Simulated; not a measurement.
# InPt: the cost of one run

Method: DFT, PBE, PAW with the program's default frozen-core files, scalar-relativistic.

**1. The system as given**

The structure is trigonal, space group R-3m (No. 166). The conventional cell has a = 3.165 Å, b = 3.165 Å, c = 12.986 Å, α = 90.00°, β = 90.00°, γ = 120.00°. Around In (site symmetry -3m) lie 6 Pt at 2.83 Å and 6 In at 3.16 Å. Pt (site symmetry -3m) has 6 In at 2.83 Å and 6 Pt at 3.16 Å as nearest neighbours.

Coordinates:

```
In Pt
1.0
     1.58244    0.91362    4.32863
    -1.58244    0.91362    4.32863
     0.00000   -1.82725    4.32863
In Pt
1 1
Direct
  0.50000 0.50000 0.50000
  0.00000 0.00000 0.00000
```

Atoms are numbered in the order of the input: In1, Pt2.

**2. Free moments from the typed start, PAW**

Input file input.yaml:

```yaml
crystal:
  lattice:
    - [1.5824430615, 0.9136239275, 4.3286344515]
    - [-1.5824430615, 0.9136239275, 4.3286344515]
    - [0.0, -1.8272478551, 4.3286344515]
  atoms:
    - { symbol: In, position: [0.5, 0.5, 0.5] }
    - { symbol: Pt, position: [0.0, 0.0, 0.0], spin: 0.6 }
magnetization:
  spin_polarized: true
kpoints:
  mp_grid: { grid: [11, 11, 11] }
scf:
  occupations: { method: fermi_dirac, width: 0.1 }
  lower_state_search: "off"
hamiltonian:
  xc: pbe
  pseudopotentials: { kind: paw }
output:
  forces: true
  stress: true
  eigenvalues: true
  populations: true
  dos: { projected: true, de: 0.1, e_range: [-8, 5] }
  write_density: true
  write_potential: true
  elf: true
  volumetric_format: npy
```

Command:

```
> dft run input.yaml --threads 1 --pin off --max-ram 3072MiB --backend cpu --events-out ev --progress --plain --runs-dir out
```

What time and memory should one allow on 1 thread of Arm Neoverse V1, shared host?

About 26 s, with a peak of 0.43 GiB.
